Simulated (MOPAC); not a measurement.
# CH5BOSi (SMILES B1OC[SiH2]1): PM3 (COSMO hexane)

What is the adiabatic singlet–triplet gap of CH5BOSi at PM3 (COSMO hexane)? 

The calculation is run with MOPAC 23.2.5.

6 further runs of the same task are left out: 1 that didn't finish, 5 set aside as unsound or not needed.

### Step 1. Starting point

CH5BOSi: 9 atoms, total charge 0, spin state singlet. As SMILES, `B1OC[SiH2]1`. The shape is that of a GFN2-xTB optimisation. The run starts from this shape.

Bond lengths: B1–O2 1.337 Å, O2–C3 1.448 Å, B1–Si4 1.978 Å, C3–Si4 1.943 Å, B1–H5 1.171 Å, C3–H6 1.091 Å, C3–H7 1.091 Å, Si4–H8 1.469 Å, Si4–H9 1.469 Å. Some angles: B1–O2–C3 104.3°, O2–B1–Si4 94.7°, O2–C3–Si4 92.7°, B1–Si4–C3 68.3°, O2–B1–H5 120.1°, Si4–B1–H5 145.2°, O2–C3–H6 108.6°, O2–C3–H7 108.6°, Si4–C3–H6 118.4°, Si4–C3–H7 118.4°.

### Step 2. A geometry optimisation at PM3 (COSMO hexane)

File mol.sdf:

```

     RDKit          3D

  9  9  0  0  0  0  0  0  0  0999 V2000
   -0.8343    0.5045   -1.0188 B   0  0  0  0  0  0  0  0  0  0  0  0
    0.4640    0.8224   -1.0470 O   0  0  0  0  0  0  0  0  0  0  0  0
    1.0208    0.1572    0.1123 C   0  0  0  0  0  0  0  0  0  0  0  0
   -0.6990   -0.5868    0.6252 Si  0  0  0  0  0  4  0  0  0  0  0  0
   -1.5555    0.9053   -1.8491 H   0  0  0  0  0  0  0  0  0  0  0  0
    1.8040   -0.5260   -0.2206 H   0  0  0  0  0  0  0  0  0  0  0  0
    1.4752    0.9088    0.7598 H   0  0  0  0  0  0  0  0  0  0  0  0
   -0.6182   -2.0531    0.6624 H   0  0  0  0  0  0  0  0  0  0  0  0
   -1.0570   -0.1324    1.9757 H   0  0  0  0  0  0  0  0  0  0  0  0
  2  1  1  0
  3  2  1  0
  4  3  1  0
  4  1  1  0
  5  1  1  0
  6  3  1  0
  7  3  1  0
  8  4  1  0
  9  4  1  0
M  END
$$$$
```

File mol.mop:

```
PM3 CHARGE=0 GNORM=0.1 CYCLES=200 EF EPS=1.88 THREADS=1 AUX(PRECISION=6)


B  -0.83430 1  0.50450 1 -1.01880 1
O   0.46400 1  0.82240 1 -1.04700 1
C   1.02080 1  0.15720 1  0.11230 1
Si -0.69900 1 -0.58680 1  0.62520 1
H  -1.55550 1  0.90530 1 -1.84910 1
H   1.80400 1 -0.52600 1 -0.22060 1
H   1.47520 1  0.90880 1  0.75980 1
H  -0.61820 1 -2.05310 1  0.66240 1
H  -1.05700 1 -0.13240 1  1.97570 1
```

The run is started by

```bash
$ obabel mol.sdf -omop -xk "PM3 CHARGE=0 GNORM=0.1 CYCLES=200 EF EPS=1.88 THREADS=1 AUX(PRECISION=6)" -O mol.mop
$ mopac mol.mop
```

mol.out:

```text
MOPAC v23.2.5
PM3 CALCULATION RESULTS
[...]
 *  GNORM      - EXIT WHEN GRADIENT NORM DROPS BELOW 0.100
[...]
           Empirical Formula: C H5 O B Si  =     9 atoms
      MOLECULAR POINT GROUP   :   Cs
[...]
 CYCLE:     1 TIME:   0.008 TIME LEFT:  2.00D  GRAD.:    72.659 HEAT: -25.91032
[...]
 CYCLE:    24 TIME:   0.008 TIME LEFT:  2.00D  GRAD.:     0.086 HEAT: -31.36688
[...]
     SCF FIELD WAS ACHIEVED
[...]
          FINAL HEAT OF FORMATION =        -31.36688 KCAL/MOL =    -131.23901 KJ/MOL
          VAN DER WAALS AREA      =        111.14 SQUARE ANGSTROMS
          DIELECTRIC ENERGY       =         -0.03068 EV
          COSMO AREA              =        111.14 SQUARE ANGSTROMS
          COSMO VOLUME            =        101.27 CUBIC ANGSTROMS
          GRADIENT NORM           =          0.08647          =       0.02882 PER ATOM
          IONIZATION POTENTIAL    =         10.233848 EV
          HOMO LUMO ENERGIES (EV) =        -10.234  0.264
          NO. OF FILLED LEVELS    =         11
          MOLECULAR WEIGHT        =         71.9454         POINT GROUP:  Cs
[...]
                             CARTESIAN COORDINATES
   1    B       -0.856311815     0.437576641    -0.929165723
   2    O        0.468990055     0.826975302    -1.052766463
   3    C        1.063037169     0.177251322     0.098481585
   4   Si       -0.658462915    -0.571185403     0.615474423
   5    H       -1.557855521     0.826589777    -1.734702615
   6    H        1.842005544    -0.517770443    -0.232708091
   7    H        1.509343332     0.931000536     0.755942674
   8    H       -0.795856374    -2.047151093     0.498975054
   9    H       -1.256722799    -0.040771967     1.869161738
           Empirical Formula: C H5 O B Si  =     9 atoms
      MOLECULAR POINT GROUP   :   Cs
[...]
              NET ATOMIC CHARGES AND DIPOLE CONTRIBUTIONS
  ATOM NO.   TYPE          CHARGE      No. of ELECS.   s-Pop       p-Pop
    1          B          -0.230268        3.2303     1.07958     2.15069
    2          O          -0.119518        6.1195     1.77456     4.34496
    3          C          -0.112137        4.1121     1.19137     2.92076
    4         Si           0.441619        3.5584     0.95877     2.59961
    5          H           0.031938        0.9681     0.96806
    6          H           0.063009        0.9370     0.93699
    7          H           0.062992        0.9370     0.93701
    8          H          -0.068807        1.0688     1.06881
    9          H          -0.068827        1.0688     1.06883
 DIPOLE           X         Y         Z       TOTAL
 POINT-CHG.     0.162    -1.324     1.994     2.399
 HYBRID         0.449     0.439    -0.493     0.798
 SUM            0.611    -0.885     1.501     1.847
[...]
 * JOB ENDED NORMALLY *
[...]
```

Wall time 0.1 s (1 thread of Arm Neoverse V1, shared host).

The path in brief:

| step | energy from the first frame kept (eV) | largest force (eV/Å) |
| --- | --- | --- |
| 0 | 0.0000 | 2.2954 |
| 1 | -0.0466 | 1.9062 |
| 2 | -0.0663 | 2.1927 |
| 3 | -0.1273 | 1.1008 |
| 4 | -0.1540 | 0.4714 |
| 5 | -0.1693 | 0.5582 |
| 6 | -0.1948 | 0.3820 |
| 7 | -0.2015 | 0.7319 |
| 8 | -0.2142 | 0.3321 |
| 9 | -0.2200 | 0.2339 |
| 10 | -0.2259 | 0.1409 |
| 11 | -0.2338 | 0.1611 |
| 12 | -0.2361 | 0.0722 |
| 13 | -0.2363 | 0.0514 |
| 14 | -0.2365 | 0.0193 |
| 15 | -0.2365 | 0.0130 |
| 16 | -0.2365 | 0.0087 |
| 17 | -0.2365 | 0.0107 |
| 18 | -0.2366 | 0.0125 |
| 19 | -0.2366 | 0.0101 |
| 20 | -0.2366 | 0.0064 |
| 21 | -0.2366 | 0.0051 |
| 22 | -0.2366 | 0.0035 |
| 23 | -0.2366 | 0.0023 |

After the run. Bond lengths: B1–O2 1.387 Å, O2–C3 1.449 Å, B1–Si4 1.855 Å, C3–Si4 1.947 Å, B1–H5 1.137 Å, C3–H6 1.095 Å, C3–H7 1.095 Å, Si4–H8 1.487 Å, Si4–H9 1.487 Å. Some angles: B1–O2–C3 101.2°, O2–B1–Si4 97.2°, O2–C3–Si4 91.2°, B1–Si4–C3 70.4°, O2–B1–H5 115.5°, Si4–B1–H5 147.3°, O2–C3–H6 109.6°, O2–C3–H7 109.6°, Si4–C3–H6 117.7°, Si4–C3–H7 117.7°.

### Step 3. The triplet at the same level

mol.sdf is that of step 2.

File ch5bosi.mop:

```
PM3 UHF GNORM=0.1 EPS=1.88 EF TRIPLET CYCLES=200 THREADS=1 AUX(PRECISION=6)


B  -0.83430 1  0.50450 1 -1.01880 1
O   0.46400 1  0.82240 1 -1.04700 1
C   1.02080 1  0.15720 1  0.11230 1
Si -0.69900 1 -0.58680 1  0.62520 1
H  -1.55550 1  0.90530 1 -1.84910 1
H   1.80400 1 -0.52600 1 -0.22060 1
H   1.47520 1  0.90880 1  0.75980 1
H  -0.61820 1 -2.05310 1  0.66240 1
H  -1.05700 1 -0.13240 1  1.97570 1
```

The run is started by

```bash
$ obabel mol.sdf -omop -xk "PM3 UHF GNORM=0.1 EPS=1.88 EF TRIPLET CYCLES=200 THREADS=1 AUX(PRECISION=6)" -O ch5bosi.mop
$ mopac ch5bosi.mop
```

ch5bosi.out:

```text
MOPAC v23.2.5
PM3 CALCULATION RESULTS
[...]
 *  GNORM      - EXIT WHEN GRADIENT NORM DROPS BELOW 0.100
[...]
           Empirical Formula: C H5 O B Si  =     9 atoms
      MOLECULAR POINT GROUP   :   Cs
[...]
 CYCLE:     1 TIME:   0.008 TIME LEFT:  2.00D  GRAD.:    93.532 HEAT:  32.39986
[...]
 CYCLE:    83 TIME:   0.008 TIME LEFT:  2.00D  GRAD.:     0.069 HEAT: -4.123778
[...]
     SCF FIELD WAS ACHIEVED
[...]
          FINAL HEAT OF FORMATION =         -4.12378 KCAL/MOL =     -17.25389 KJ/MOL
          VAN DER WAALS AREA      =        115.30 SQUARE ANGSTROMS
          DIELECTRIC ENERGY       =         -0.02138 EV
          COSMO AREA              =        115.30 SQUARE ANGSTROMS
          COSMO VOLUME            =        106.34 CUBIC ANGSTROMS
          GRADIENT NORM           =          0.06877          =       0.02292 PER ATOM
          IONIZATION POTENTIAL    =          8.034157 EV
          ALPHA SOMO LUMO (EV)    =         -8.034  0.125
          BETA  SOMO LUMO (EV)    =        -11.378 -1.306
          NO. OF ALPHA ELECTRONS  =         12
          NO. OF BETA  ELECTRONS  =         10
          MOLECULAR WEIGHT        =         71.9454         POINT GROUP:  Cs
[...]
                             CARTESIAN COORDINATES
   1    B       -0.852499348     0.302461613    -1.306494371
   2    O        0.403552210     0.740129034    -1.073405904
   3    C        0.897599943     0.324804237     0.206259620
   4   Si       -0.505900160    -0.665659174     0.967055976
   5    H       -1.314582866     0.590569182    -2.302887077
   6    H        1.820535079    -0.246343122     0.024315022
   7    H        1.171247995     1.237593792     0.756764784
   8    H       -1.488094974    -0.361988673    -0.526184499
   9    H       -0.434198447    -1.290085085     2.294648531
           Empirical Formula: C H5 O B Si  =     9 atoms
      MOLECULAR POINT GROUP   :   Cs
[...]
              NET ATOMIC CHARGES AND DIPOLE CONTRIBUTIONS
  ATOM NO.   TYPE          CHARGE      No. of ELECS.   s-Pop       p-Pop
    1          B          -0.176911        3.1769     1.04546     2.13145
    2          O          -0.039461        6.0395     1.75112     4.28834
    3          C          -0.166908        4.1669     1.19255     2.97436
    4         Si           0.132575        3.8674     1.20143     2.66599
    5          H           0.087981        0.9120     0.91202
    6          H           0.079939        0.9201     0.92006
    7          H           0.079845        0.9202     0.92015
    8          H           0.095582        0.9044     0.90442
    9          H          -0.092641        1.0926     1.09264
 DIPOLE           X         Y         Z       TOTAL
 POINT-CHG.    -0.291    -0.044    -0.172     0.341
 HYBRID         1.338     0.307     0.568     1.486
 SUM            1.047     0.263     0.396     1.150
[...]
                    (S**2)  =    2.028309
[...]
 * JOB ENDED NORMALLY *
[...]
```

Run time: 0.38 s. Hardware: 1 thread of Arm Neoverse V1, shared host.

Steps, from the record of the run:

| step | energy from the first frame kept (eV) | largest force (eV/Å) |
| --- | --- | --- |
| 0 | 0.0000 | 2.8067 |
| 4 | -0.7215 | 0.8918 |
| 8 | -0.8062 | 0.2055 |
| 12 | -0.8307 | 0.1957 |
| 16 | -0.8559 | 0.1167 |
| 20 | -0.8589 | 0.0263 |
| 24 | -0.8593 | 0.0194 |
| 28 | -0.8601 | 0.0405 |
| 32 | -0.8676 | 0.1516 |
| 36 | -0.8839 | 0.1189 |
| 40 | -0.9174 | 0.2044 |
| 44 | -0.9552 | 0.3214 |
| 48 | -1.0083 | 0.3133 |
| 52 | -1.0881 | 1.4021 |
| 56 | -1.4486 | 0.6278 |
| 60 | -1.5067 | 0.3899 |
| 64 | -1.5724 | 0.2550 |
| 68 | -1.5797 | 0.0592 |
| 72 | -1.5824 | 0.0324 |
| 76 | -1.5837 | 0.0143 |
| 80 | -1.5838 | 0.0026 |
| 82 | -1.5838 | 0.0019 |

After the run. Bond lengths: B1–O2 1.350 Å, O2–C3 1.433 Å, C3–Si4 1.879 Å, B1–H5 1.135 Å, C3–H6 1.101 Å, C3–H7 1.101 Å, B1–H8 1.206 Å, Si4–H9 1.469 Å. Some angles: B1–O2–C3 112.4°, O2–C3–Si4 104.9°, O2–B1–H5 116.6°, O2–B1–H8 123.9°, O2–C3–H6 107.0°, O2–C3–H7 107.0°, Si4–C3–H6 114.8°, Si4–C3–H7 114.9°, C3–Si4–H9 123.6°, H5–B1–H8 119.5°.

### Step 4. Summary of results

Level: PM3 (COSMO hexane).

```
                                                              quantity           value
                                                singlet: dipole moment          1.85 D
                                                  singlet: HOMO energy       -10.23 eV
                                                  singlet: LUMO energy         0.26 eV
                                                singlet: HOMO–LUMO gap        10.50 eV
                                            singlet: heat of formation  -31.4 kcal/mol
                                                triplet: dipole moment          1.15 D
                                   triplet: HOMO energy (over α and β)        -8.03 eV
                                   triplet: LUMO energy (over α and β)        -1.31 eV
                                            triplet: heat of formation   -4.1 kcal/mol
                                                         triplet: ⟨S²⟩           2.028
adiabatic energy of the triplet above the singlet (no zero-point term)        1.181 eV
```

In words: The adiabatic energy of the triplet above the singlet (no zero-point term) is 1.18 eV (27 kcal/mol). The second species lost a bond as it relaxed, so this leads to another structure. The optimisation (singlet) took 23 steps and changed the energy by -0.237 eV. The optimisation (triplet) took 82 steps and changed the energy by -1.584 eV. Bonds broke or formed on the way.
